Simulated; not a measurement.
# SnO (tin(ii) oxide) at BLYP/STO-3G

Aim: the electronic atomisation energy of SnO (tin(ii) oxide) at BLYP/STO-3G, from 3 runs. 

Program for the calculation: unnamed code.

55 further runs of the same task are left out: 20 that didn't finish, 35 set aside as unsound or not needed.

### Step 1. The structure to begin with

SnO has 2 atoms, charge 0, and is taken as a singlet. SMILES: `[O]=[Sn]`. Geometry: a GFN2-xTB relaxation, a rough one for these elements and not checked as a minimum.

Bond lengths: O1–Sn2 1.804 Å.

### Step 2. A single-point energy at BLYP/STO-3G

Input file molecule.yaml:

```yaml
crystal:
  periodic: [false, false, false]
  atoms:
    - {symbol: O, position_ang: [0.000000, 0.000000, 0.000000]}
    - {symbol: Sn, position_ang: [0.000000, 0.000000, 1.803580]}
basis:
  gaussian:
    orbitals: STO-3G
hamiltonian:
  xc: {name: BLYP}
accuracy: high
```

Started as:

```sh
$ dft run molecule.yaml --threads 1 --pin off --max-ram 2610MiB --events-out events.jsonl --progress --plain --runs-dir runs
```

Output:

```text
Warning: RAYON_NUM_THREADS=1 ignored (pool sized by the plan → 1); use --threads N
Functional definition: BLYP
  name "BLYP"
  parameter beta = 0.0042
  parameter a = 0.04918
  parameter b = 0.132
  parameter c = 0.2533
  parameter d = 0.349
  exchange = b88_x(beta = beta)
  correlation = lyp_c(a = a, b = b, c = c, d = d)
568 factors; integrals over basis functions are off by at most 5.0e-9 eV
mean field evaluation 1: about -164332.0605 eV, gradient 3.7e1 eV
mean field evaluation 2: about -164215.5249 eV, gradient 1.3e2 eV
mean field evaluation 4: about -164333.1811 eV, gradient 3.6e1 eV
mean field evaluation 8: about -164333.1548 eV, gradient 3.6e1 eV
mean field evaluation 16: about -164338.2606 eV, gradient 5.9e-7 eV
mean field -164338.26062347 eV, -6039.3196854387 hartree, gradient 4.5e-9 eV, S^2 0.000000; 0 other end points of the search recorded, 0 dependent functions left out
reference -164338.26065425 eV, -6039.3196865697 hartree; 29, 29 occupied and 3, 3 virtual orbitals, 568 factors
Total energy: -164338.26065425 eV, -6039.3196865697 hartree
```

It took 1.5 s on 1 thread of Arm Neoverse V2, shared host.

### Step 3. The O atom, same level

Input file input.yaml:

```yaml
basis:
  gaussian:
    orbitals: STO-3G
crystal:
  periodic: [false, false, false]
  atoms:
    - {symbol: O, position_ang: [0.000000, 0.000000, 0.000000]}
magnetization:
  spin_polarized: true
  initial_magnetization: 2
hamiltonian:
  xc: {name: BLYP}
accuracy: high
```

Run the same way, it converges to -74.00713 Eh (log not shown).

### Step 4. The Sn atom at the same level

Input file job.yaml:

```yaml
crystal:
  periodic: [false, false, false]
  atoms:
    - {symbol: Sn, position_ang: [0.000000, 0.000000, 0.000000]}
basis:
  gaussian: {orbitals: STO-3G}
magnetization: {spin_polarized: true, initial_magnetization: 2}
hamiltonian: {xc: {name: BLYP}}
accuracy: high
```

Run the same way, it converges to -5965.03838 Eh (log not shown).

### Step 5. Outcome

At BLYP/STO-3G:

| quantity | value |
| --- | --- |
| molecule: total energy | -6039.31969 Eh |
| O atom: total energy | -74.00713 Eh |
| O atom: ⟨S²⟩ | 2.000 |
| Sn atom: total energy | -5965.03838 Eh |
| Sn atom: ⟨S²⟩ | 2.000 |
| electronic atomisation energy | 7.461 eV |

Taking the molecule apart into free atoms costs 7.46 eV (172 kcal/mol), before zero-point energy and without spin-orbit coupling. In a minimal basis such a difference can be off by several eV, whatever the method. Relativity is left out (molecule) although the molecule holds a heavy atom. Relativity is left out (Sn atom) although the molecule holds a heavy atom.
